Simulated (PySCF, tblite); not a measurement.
# C₄H₁₃B₂NO: geometry, infrared bands and NMR shifts

What infrared bands and NMR shifts should C₄H₁₃B₂NO (`CBN(C)BOCC`) show?

The runs use tblite 0.8.0 and PySCF 2.14.0, with density-fitted response routines of our own; the level of theory stands in each step. All values are computed, except where a source is named. Atoms are numbered from 0 throughout.

### Step 1. Starting geometry

21 atoms, charge 0, multiplicity 1; geometry from: force field or distance geometry start.

Bonds of the start (Å): C0–B1 1.60, B1–N2 1.54, N2–C3 1.46, N2–B4 1.52, B4–O5 1.46, O5–C6 1.40, C6–C7 1.51, C0–H8 1.11, C0–H9 1.12, C0–H10 1.11, B1–H11 1.19, C3–H12 1.12, C3–H13 1.09, C3–H14 1.12, B4–H15 1.21, C6–H16 1.12, C6–H17 1.11, C7–H18 1.09, C7–H19 1.11, C7–H20 1.12.

### Step 2. Geometry optimisation with GFN2-xTB

Job settings and geometry (Å):

```
{"job": {"kind": "relax", "xc": "GFN2-xTB", "basis": "xTB"}, "charge": 0, "multiplicity": 1}
C     -3.016900    -0.994900     0.407200
B     -2.070600    -0.570700    -0.816200
N     -0.749600     0.127200    -0.426600
C     -1.130300     1.384900     0.219000
B      0.073500    -0.729500     0.528100
O      1.424700    -1.024300     0.052100
C      2.105700     0.198500     0.080200
C      3.545900     0.071500    -0.368500
H     -2.389600    -1.510400     1.166500
H     -3.542800    -0.110100     0.848400
H     -3.752500    -1.738100     0.031600
H     -1.973200    -1.380100    -1.682600
H     -2.239300     1.375100     0.335000
H     -0.838300     2.248000    -0.382900
H     -0.729600     1.433300     1.267500
H     -0.005400    -0.384200     1.681400
H      2.075400     0.572800     1.131100
H      1.556200     0.925900    -0.549600
H      3.622300     0.563900    -1.339900
H      3.859600    -0.991800    -0.455600
H      4.165800     0.550000     0.428100
```

Started as:

```
> OMP_NUM_THREADS=1 python probes_run.py task.json out
```

The driver reads the jobs from task.json and runs them one after another.

Log:

```text
step      E/eV     max force
  0    -669.85415    3.291
  1    -670.35702    2.282
  2    -670.73574    1.475
  3    -670.84783    0.819
  4    -670.93162    0.462
  5    -670.95846    0.381
  6    -671.00453    0.399
  7    -671.03359    0.506
  8    -671.07401    0.535
  9    -671.11725    0.469
 10    -671.16847    0.483
 11    -671.21302    0.454
 12    -671.24654    0.425
 13    -671.27635    0.440
 14    -671.31867    0.494
 15    -671.37869    0.589
 16    -671.44694    0.591
 17    -671.52270    0.741
 18    -671.62269    0.910
 19    -671.75389    1.013
 20    -671.86163    1.036
 21    -671.96683    1.160
 22    -672.13211    0.852
 23    -672.24723    0.632
 24    -672.33670    1.027
 25    -672.43480    0.718
 26    -672.53136    0.495
 27    -672.58543    0.455
 28    -672.63246    0.400
 29    -672.66003    0.378
 30    -672.68077    0.428
 31    -672.69659    0.370
 32    -672.71314    0.493
 33    -672.72836    0.376
 34    -672.74343    0.314
 35    -672.76228    0.301
 36    -672.77332    0.254
 37    -672.78616    0.214
 38    -672.79584    0.293
 39    -672.80632    0.370
 40    -672.81800    0.375
 41    -672.83127    0.297
 42    -672.84366    0.250
 43    -672.85356    0.214
 44    -672.86114    0.244
 45    -672.86777    0.240
 46    -672.87446    0.207
 47    -672.88090    0.158
 48    -672.88705    0.195
 49    -672.89233    0.219
 50    -672.89692    0.214
 51    -672.90152    0.185
 52    -672.90695    0.144
 53    -672.91247    0.183
 54    -672.91754    0.219
 55    -672.92262    0.229
 56    -672.92967    0.241
 57    -672.94004    0.264
 58    -672.95331    0.303
 59    -672.96576    0.279
 60    -672.97608    0.282
 61    -672.98596    0.265
 62    -672.99718    0.229
 63    -673.00820    0.268
 64    -673.01831    0.261
 65    -673.02479    0.267
 66    -673.03250    0.224
 67    -673.04104    0.198
 68    -673.05537    0.337
 69    -673.06261    0.197
 70    -673.06873    0.162
 71    -673.07660    0.279
 72    -673.08105    0.263
 73    -673.08708    0.164
 74    -673.09451    0.128
 75    -673.09841    0.122
 76    -673.10206    0.116
 77    -673.10537    0.133
 78    -673.10998    0.143
 79    -673.11460    0.152
 80    -673.11925    0.148
 81    -673.12394    0.145
 82    -673.12876    0.160
 83    -673.13388    0.203
 84    -673.14043    0.197
 85    -673.14856    0.194
 86    -673.15641    0.218
 87    -673.16971    0.235
 88    -673.18493    0.341
 89    -673.19577    0.294
 90    -673.20918    0.402
 91    -673.22364    0.408
 92    -673.24361    0.457
 93    -673.25197    0.355
 94    -673.26060    0.292
 95    -673.26886    0.245
 96    -673.27595    0.224
 97    -673.28531    0.178
 98    -673.28854    0.105
 99    -673.29192    0.130
100    -673.29421    0.126
101    -673.29665    0.105
102    -673.29855    0.078
103    -673.29981    0.082
104    -673.30108    0.073
105    -673.30264    0.090
106    -673.30469    0.106
107    -673.30726    0.115
108    -673.30949    0.106
109    -673.31154    0.096
110    -673.31349    0.084
111    -673.31525    0.110
112    -673.31711    0.113
113    -673.31931    0.095
114    -673.32167    0.106
115    -673.32378    0.107
116    -673.32607    0.113
117    -673.32910    0.111
118    -673.33288    0.117
119    -673.33649    0.111
120    -673.33900    0.098
121    -673.34057    0.077
122    -673.34170    0.083
123    -673.34263    0.074
124    -673.34356    0.066
125    -673.34476    0.082
126    -673.34571    0.068
127    -673.34678    0.080
128    -673.34767    0.073
129    -673.34850    0.078
130    -673.34947    0.061
131    -673.35057    0.055
132    -673.35151    0.052
133    -673.35219    0.046
134    -673.35274    0.045
135    -673.35328    0.043
136    -673.35390    0.059
137    -673.35452    0.061
138    -673.35503    0.043
139    -673.35541    0.043
140    -673.35574    0.040
141    -673.35607    0.039
142    -673.35638    0.037
143    -673.35668    0.043
144    -673.35702    0.046
145    -673.35757    0.051
146    -673.35857    0.075
147    -673.36009    0.096
148    -673.36202    0.135
149    -673.36448    0.147
150    -673.36760    0.140
151    -673.37136    0.165
152    -673.36684    0.395
153    -673.37782    0.154
154    -673.38113    0.131
155    -673.38643    0.132
156    -673.39021    0.157
157    -673.39376    0.123
158    -673.39832    0.120
159    -673.40399    0.123
160    -673.40636    0.180
161    -673.40756    0.173
162    -673.41107    0.114
163    -673.41288    0.093
164    -673.41527    0.075
165    -673.41690    0.088
166    -673.41803    0.073
167    -673.41969    0.067
168    -673.42040    0.063
169    -673.42108    0.062
170    -673.42177    0.063
171    -673.42250    0.065
172    -673.42310    0.055
173    -673.42358    0.041
174    -673.42396    0.041
175    -673.42434    0.039
176    -673.42470    0.040
177    -673.42504    0.059
178    -673.42541    0.052
179    -673.42577    0.070
180    -673.42615    0.035
181    -673.42644    0.030
182    -673.42663    0.027
183    -673.42681    0.033
184    -673.42706    0.037
185    -673.42733    0.042
186    -673.42764    0.039
187    -673.42794    0.036
188    -673.42820    0.054
189    -673.42846    0.037
190    -673.42877    0.029
191    -673.42922    0.039
192    -673.42956    0.050
193    -673.43005    0.036
194    -673.43034    0.045
195    -673.43047    0.042
196    -673.43062    0.043
197    -673.43082    0.034
198    -673.43099    0.025
199    -673.43112    0.026
200    -673.43124    0.025
201    -673.43135    0.024
202    -673.43150    0.024
203    -673.43163    0.022
204    -673.43177    0.020
205    -673.43188    0.025
206    -673.43197    0.020
207    -673.43206    0.016
208    -673.43214    0.019
209    -673.43223    0.018
210    -673.43230    0.018
211    -673.43235    0.020
212    -673.43240    0.019
213    -673.43245    0.019
214    -673.43249    0.017
215    -673.43252    0.015
216    -673.43254    0.010
217    -673.43255    0.009
```

Along the way: (not every step is listed)

| step | energy from step 0 (eV) | largest force (eV/Å) |
| --- | --- | --- |
| 0 | 0.0000 | 3.2908 |
| 1 | -0.5029 | 2.2820 |
| 2 | -0.8816 | 1.4754 |
| 3 | -0.9937 | 0.8195 |
| 4 | -1.0775 | 0.4625 |
| 5 | -1.1043 | 0.3812 |
| 6 | -1.1504 | 0.3987 |
| 7 | -1.1794 | 0.5065 |
| 8 | -1.2199 | 0.5353 |
| 28 | -2.7783 | 0.3995 |
| 48 | -3.0329 | 0.1952 |
| 68 | -3.2012 | 0.3369 |
| 88 | -3.3308 | 0.3409 |
| 108 | -3.4553 | 0.1065 |
| 128 | -3.4935 | 0.0733 |
| 148 | -3.5079 | 0.1347 |
| 168 | -3.5662 | 0.0629 |
| 188 | -3.5740 | 0.0544 |
| 208 | -3.5780 | 0.0191 |
| 212 | -3.5783 | 0.0190 |
| 213 | -3.5783 | 0.0192 |
| 214 | -3.5783 | 0.0173 |
| 215 | -3.5784 | 0.0153 |
| 216 | -3.5784 | 0.0105 |
| 217 | -3.5784 | 0.0088 |

Close pairs (by a distance rule), those that changed most:

| bond | before (Å) | after (Å) | change (Å) |
| --- | --- | --- | --- |
| B1–N2 | 1.544 | 1.408 | -0.136 |
| B4–O5 | 1.463 | 1.347 | -0.115 |
| N2–B4 | 1.524 | 1.432 | -0.092 |
| C3–H14 | 1.124 | 1.091 | -0.033 |
| C7–H20 | 1.117 | 1.087 | -0.030 |
| C0–H9 | 1.120 | 1.090 | -0.030 |
| B4–H15 | 1.206 | 1.178 | -0.029 |
| C0–H8 | 1.112 | 1.087 | -0.025 |

The next job starts from the end point, and lists it.

### Step 3. Infrared spectrum with GFN2-xTB

Job settings and geometry (Å):

```
{"job": {"kind": "ir", "xc": "GFN2-xTB", "basis": "xTB"}, "charge": 0, "multiplicity": 1}
C     -3.410757    -0.995866     0.412841
B     -1.866281    -1.163785     0.720689
N     -0.941256    -0.162362     0.367657
C     -1.409122     1.047638    -0.301740
B      0.460424    -0.279649     0.634768
O      1.270674     0.732784     0.269746
C      2.667443     0.694687     0.429843
C      3.347458     0.212776    -0.847861
H     -3.986899    -1.887638     0.643718
H     -3.834984    -0.178836     0.996613
H     -3.594828    -0.748285    -0.631559
H     -1.453711    -2.120860     1.256575
H     -1.860242     0.799350    -1.263956
H     -0.571228     1.720210    -0.466908
H     -2.158932     1.553266     0.308014
H      0.873580    -1.241464     1.174965
H      2.938378     0.036340     1.265027
H      2.990530     1.715714     0.665092
H      3.079587     0.859268    -1.679769
H      3.024309    -0.800072    -1.076705
H      4.426937     0.223727    -0.722818
```

Log:

```text
mode    cm-1     km/mol
  1      30.7      0.41
  2      61.3      0.73
  3      67.5      0.61
  4     106.4      0.55
  5     134.1      0.74
  6     142.8      1.63
  7     211.3      0.20
  8     220.4      0.48
  9     274.0      2.14
 10     322.7      1.97
 11     382.8      2.60
 12     398.7      4.10
 13     440.0      0.36
 14     550.6      2.04
 15     619.0      7.72
 16     792.5     93.85
 17     820.4      1.96
 18     832.4      2.61
 19     889.7    133.48
 20     912.9     17.77
 21     928.5      2.35
 22     980.6     23.65
 23    1033.0      0.19
 24    1051.2     42.55
 25    1089.5     20.45
 26    1108.3      4.04
 27    1109.5     42.29
 28    1145.5    111.70
 29    1163.5      5.44
 30    1225.3    145.91
 31    1268.3     20.38
 32    1300.1    440.03
 33    1338.1      2.25
 34    1372.1    636.07
 35    1391.9     68.05
 36    1397.7      5.93
 37    1410.5      5.62
 38    1475.2      0.35
 39    1479.7      3.19
 40    1481.8      4.45
 41    1484.3     18.99
 42    1495.4      2.29
 43    1502.6      2.12
 44    1509.1      1.80
 45    2557.2    132.62
 46    2623.3    200.70
 47    2896.8     54.61
 48    2923.1     50.74
 49    2969.9     38.13
 50    2987.0     31.28
 51    2997.6     40.34
 52    3015.2     36.99
 53    3040.5     33.16
 54    3040.8      2.62
 55    3044.1     29.12
 56    3046.2     31.36
 57    3048.5     49.03
```

Which atoms move in the most intense modes:

| cm⁻¹ | km/mol | atoms |
| --- | --- | --- |
| 792 | 93.8 | H15 60 %, B4 33 % |
| 890 | 133.5 | B1 25 %, H9 22 %, H11 20 %, H10 14 % |
| 1146 | 111.7 | H11 18 %, C6 16 %, O5 12 % |
| 1225 | 145.9 | N2 26 %, O5 19 %, B4 16 % |
| 1300 | 440.0 | B4 40 %, N2 16 %, O5 13 % |
| 1372 | 636.1 | N2 41 %, B1 33 % |
| 2557 | 132.6 | H15 91 % |
| 2623 | 200.7 | H11 91 % |

### Step 4. NMR shieldings: PBE0/pcSseg-1

The job, as its differences from that of step 3:

```diff
@@ -1,2 +1,2 @@
-{"job": {"kind": "ir", "xc": "GFN2-xTB", "basis": "xTB"}, "charge": 0, "multiplicity": 1}
+{"job": {"kind": "nmr", "xc": "PBE0", "basis": "pcSseg-1"}, "charge": 0, "multiplicity": 1}
 C     -3.410757    -0.995866     0.412841
```

Method: GIAO PBE0/pcSseg-1 NMR shielding, non-relativistic, gas phase.

Log:

```text
coarse grid: 16728 points
cycle   1  E = -339.4397902504  dE =  7.423e-01  |g| = 6.678e-01  |ddm| = 3.739e+00
cycle   2  E = -339.3653853951  dE =  7.440e-02  |g| = 9.319e-01  |ddm| = 1.247e+00
cycle   3  E = -339.5318930902  dE = -1.665e-01  |g| = 1.288e-01  |ddm| = 8.012e-01
cycle   4  E = -339.5350049995  dE = -3.112e-03  |g| = 3.740e-02  |ddm| = 1.120e-01
cycle   5  E = -339.5353006678  dE = -2.957e-04  |g| = 1.101e-02  |ddm| = 3.175e-02
cycle   6  E = -339.5353226706  dE = -2.200e-05  |g| = 4.170e-03  |ddm| = 8.761e-03
cycle   7  E = -339.5353261902  dE = -3.520e-06  |g| = 6.481e-04  |ddm| = 2.881e-03
final grid: 159288 points
cycle   8  E = -339.5881856144  dE = -5.229e-05  |g| = 1.186e-02  |ddm| = 3.034e-02
cycle   9  E = -339.5881620524  dE =  2.356e-05  |g| = 1.640e-02  |ddm| = 1.792e-02
cycle  10  E = -339.5882154643  dE = -5.341e-05  |g| = 2.054e-03  |ddm| = 1.059e-02
cycle  11  E = -339.5882163312  dE = -8.668e-07  |g| = 2.038e-04  |ddm| = 1.613e-03
cycle  12  E = -339.5882163399  dE = -8.677e-09  |g| = 6.980e-05  |ddm| = 2.224e-04
cycle  13  E = -339.5882163411  dE = -1.269e-09  |g| = 1.378e-05  |ddm| = 8.289e-05
cycle  14  E = -339.5882163412  dE = -3.911e-11  |g| = 5.642e-06  |ddm| = 1.499e-05
converged SCF energy = -339.5882163412

GIAO shielding tensors (ppm)
atom      isotropic    diamagn.    paramagn.     s11        s22        s33       span
  0 C      182.479     252.670     -70.191    168.421    186.165    192.851     24.430
  1 B       47.481     194.942    -147.461     -0.697     32.363    110.777    111.473
  2 N       96.817     326.962    -230.145    -36.639     85.278    241.811    278.450
  3 C      154.996     249.800     -94.804    135.931    149.430    179.626     43.695
  4 B       67.955     200.717    -132.762     54.231     63.769     85.864     31.633
  5 O      167.977     402.332    -234.356      0.258    179.576    324.096    323.838
  6 C      118.758     240.284    -121.526     89.001    100.245    167.027     78.026
  7 C      164.970     248.266     -83.296    146.044    163.190    185.676     39.631
  8 H       30.798      28.579       2.219     26.870     28.188     37.335     10.465
  9 H       31.434      30.295       1.139     26.863     30.295     37.143     10.280
 10 H       31.328      31.500      -0.171     26.639     30.902     36.444      9.805
 11 H       25.971      32.759      -6.788     24.780     24.821     28.313      3.533
 12 H       29.134      32.908      -3.774     25.148     27.571     34.684      9.536
 13 H       27.686      33.127      -5.441     21.700     29.680     31.678      9.978
 14 H       29.216      32.148      -2.932     24.913     27.997     34.740      9.827
 15 H       27.057      34.620      -7.563     24.683     27.637     28.850      4.167
 16 H       27.370      29.338      -1.968     23.020     27.649     31.442      8.422
 17 H       27.317      28.403      -1.086     22.580     27.253     32.117      9.537
 18 H       30.118      29.989       0.129     26.709     28.574     35.070      8.361
 19 H       30.501      31.056      -0.556     27.009     29.472     35.022      8.013
 20 H       30.660      26.301       4.359     26.893     27.424     37.662     10.770
```

Wall time 50 s (1 thread of Arm Neoverse V1, shared host); peak memory 0.79 GiB.

Shifts follow as δ = σ(reference) − σ, with reference shieldings (ppm) from runs at the same level and on the same kind of geometry: ¹H TMS 31.72, ¹³C TMS 186.9, ¹⁵N NH3 267.7, ¹⁷O H2O 336.1, ¹¹B BF3·OEt2 100.1. The references are single molecules in the gas phase, so shifts against H2O, NH3, PH3, H3PO4 or CFCl3 are not on the usual liquid scales and can be off by tens of ppm. Atoms listed in one row are averaged.

| atoms | environment | σ (ppm) | δ (ppm) | δ scaled to CDCl3 |
| --- | --- | --- | --- | --- |
| C6 | sp3 CH2 bonded to O | 118.8 | 68.2 | 64.6 |
| C3 | methyl carbon bonded to N | 155.0 | 31.9 | 29.2 |
| C7 | methyl carbon | 165.0 | 22.0 | 19.5 |
| C0 | methyl carbon bonded to B | 182.5 | 4.4 | 2.4 |
| H11 | hydrogen on a boron bonded to C, N | 25.97 | 5.75 | – |
| H15 | hydrogen on a boron bonded to N, O | 27.06 | 4.66 | – |
| H16, H17 | hydrogen on an sp3 CH2 bonded to O | 27.34 | 4.37 | 4.23 |
| H12, H13, H14 | hydrogen on a methyl carbon bonded to N | 28.68 | 3.04 | 2.97 |
| H18, H19, H20 | hydrogen on a methyl carbon | 30.43 | 1.29 | 1.32 |
| H8, H9, H10 | hydrogen on a methyl carbon bonded to B | 31.19 | 0.53 | 0.61 |
| B1 | boron bonded to C, N, H | 47.5 | 52.6 | – |
| B4 | boron bonded to N, O, H | 68.0 | 32.1 | – |
| N2 | nitrogen bonded to C, 2 B | 96.8 | 170.9 | – |
| O5 | oxygen bonded to C, B | 168.0 | 168.1 | – |

The scaled column applies a straight-line fit of computed shieldings to shifts measured in CDCl3 (root-mean-square error 0.16 ppm for H, 1.9 ppm for C).

Charges from the same density, by scheme (e):

| atoms | Mulliken | IAO | Hirshfeld | ESP fit |
| --- | --- | --- | --- | --- |
| C0 | -0.55 | -0.58 | -0.20 | -0.64 |
| B1 | 0.30 | 0.17 | 0.16 | 0.42 |
| N2 | -0.64 | -0.29 | -0.16 | -0.10 |
| C3 | -0.10 | -0.30 | -0.07 | -0.29 |
| B4 | 0.46 | 0.27 | 0.19 | 0.16 |
| O5 | -0.50 | -0.38 | -0.15 | -0.31 |
| C6 | 0.04 | -0.03 | 0.02 | 0.29 |
| C7 | -0.30 | -0.43 | -0.12 | -0.30 |

Mayer bond orders: C0–B1 1.02, B1–N2 1.22, N2–C3 0.94, N2–B4 1.08, B4–O5 1.17, O5–C6 0.87, C6–C7 1.06.

Orbitals, density, ELF and potential are computed afterwards from the orbital file.

Frontier orbitals at PBE0/pcSseg-1, with the share of their density that lies nearest to each atom:

| orbital | energy (eV) | lies on |
| --- | --- | --- |
| HOMO | -7.73 | N2 45 %; O5 17 %; B1 9 % |
| LUMO | 0.04 | B1 40 %; B4 19 %; H11 11 % |

ELF in a plane through or near 8 of the atoms.

Values, 10 rows by 14 columns:
```
0.00 0.00 0.00 0.00 0.00 0.00 0.00 0.00 0.00 0.00 0.00 0.00 0.00 0.00
0.00 0.00 0.00 0.00 0.00 0.00 0.00 0.00 0.00 0.00 0.00 0.00 0.00 0.00
0.00 0.00 0.00 0.00 0.00 0.00 0.15 0.93 0.09 0.09 0.00 0.00 0.00 0.00
0.00 0.00 0.00 0.01 0.01 0.17 0.05 1.00 0.31 0.72 0.01 0.02 0.00 0.00
0.00 0.00 0.07 0.09 0.43 0.77 0.75 0.16 0.82 0.04 0.64 0.75 0.03 0.00
0.00 0.00 0.83 0.30 0.51 0.60 0.54 0.84 0.49 0.56 0.55 0.60 0.04 0.00
0.00 0.00 0.25 0.03 0.59 0.02 0.93 0.42 0.31 0.12 0.50 0.88 0.19 0.00
0.00 0.00 0.00 0.00 0.04 0.05 1.00 0.68 0.97 0.99 0.02 0.32 0.01 0.00
0.00 0.00 0.00 0.00 0.00 0.00 0.31 0.01 0.49 0.87 0.01 0.00 0.00 0.00
0.00 0.00 0.00 0.00 0.00 0.00 0.00 0.00 0.00 0.00 0.00 0.00 0.00 0.00
```
The map spans 14.1 Å across and 9.4 Å up, centred on the molecule. Atoms in the plane (x, y in Å): B1 (2.1, -0.9), N2 (1.0, -0.1), C3 (1.2, 1.4), B4 (-0.4, -0.6), O5 (-1.4, 0.3), H11 (1.9, -2.1), H13 (0.2, 1.9), H15 (-0.5, -1.7).

log10 of the density (e/Å³) in the same plane.

Values, 10 rows by 14 columns:
```
-4.0 -4.0 -4.0 -4.0 -4.0 -4.0 -4.0 -4.0 -4.0 -4.0 -4.0 -4.0 -4.0 -4.0
-4.0 -4.0 -4.0 -4.0 -4.0 -4.0 -3.6 -2.9 -2.9 -3.3 -4.0 -4.0 -4.0 -4.0
-4.0 -4.0 -4.0 -3.8 -3.6 -3.6 -2.2 -1.2 -1.4 -1.9 -3.1 -4.0 -4.0 -4.0
-4.0 -4.0 -3.2 -2.2 -2.0 -1.6 -1.2  0.3  0.2 -0.7 -2.1 -2.5 -3.5 -4.0
-4.0 -3.4 -2.1 -1.0 -0.4  0.1  0.0 -0.5  0.2 -1.1 -0.6 -1.0 -2.4 -4.0
-4.0 -3.0 -1.4 -0.6  0.3  0.0  0.2  0.2  0.6 -0.3  0.2 -0.4 -2.0 -3.7
-4.0 -3.4 -2.0 -1.4 -0.6 -1.2 -0.1 -0.4 -0.4 -0.1 -0.5 -0.7 -2.0 -3.8
-4.0 -4.0 -3.5 -2.7 -2.1 -1.8 -0.6 -1.1 -0.7 -0.4 -1.7 -1.9 -2.9 -4.0
-4.0 -4.0 -4.0 -4.0 -3.6 -2.9 -2.3 -2.4 -1.9 -1.8 -2.8 -3.6 -4.0 -4.0
-4.0 -4.0 -4.0 -4.0 -4.0 -4.0 -3.9 -3.9 -3.5 -3.4 -4.0 -4.0 -4.0 -4.0
```
The map spans 14.1 Å across and 9.4 Å up, centred on the molecule. Atoms in the plane (x, y in Å): B1 (2.1, -0.9), N2 (1.0, -0.1), C3 (1.2, 1.4), B4 (-0.4, -0.6), O5 (-1.4, 0.3), H11 (1.9, -2.1), H13 (0.2, 1.9), H15 (-0.5, -1.7).

On the surface of density 0.002 e/bohr³ the electrostatic potential runs from -0.72 V near O5 to 0.76 V near H20.

### Step 5. What came out

```
                                                              quantity                                   value
                             strongest single infrared mode (GFN2-xTB)                   1372 cm⁻¹, 636 km/mol
                                          zero-point energy (GFN2-xTB)                          110.3 kcal/mol
                                ¹³C shifts against TMS (PBE0/pcSseg-1)               68.2, 31.9, 22.0, 4.4 ppm
¹H shifts against TMS (PBE0/pcSseg-1, means over atoms taken as alike)  5.75, 4.66, 4.37, 3.04, 1.29, 0.53 ppm
                           ¹¹B shifts against BF3·OEt2 (PBE0/pcSseg-1)                          52.6, 32.1 ppm
                                ¹⁵N shifts against NH3 (PBE0/pcSseg-1)                               170.9 ppm
                                ¹⁷O shifts against H2O (PBE0/pcSseg-1)                               168.1 ppm
                                 surface potential, least and greatest                      -0.72 V and 0.76 V
```

In words: Relaxing lowered the energy by 3.578 eV in 217 steps; the close pair that moved most is B1–N2, from 1.544 to 1.408 Å. No mode is imaginary among the 57: a minimum at this level. The strongest single mode, at 1372 cm⁻¹, moves mainly N2 and B1. GFN2-xTB is a fitted tight-binding method: band positions and strengths are rough. Its intensities can rank the bands wrongly. At PBE0/pcSseg-1: The widest tensor belongs to O5: span 324 ppm, with a paramagnetic part of -234 ppm.
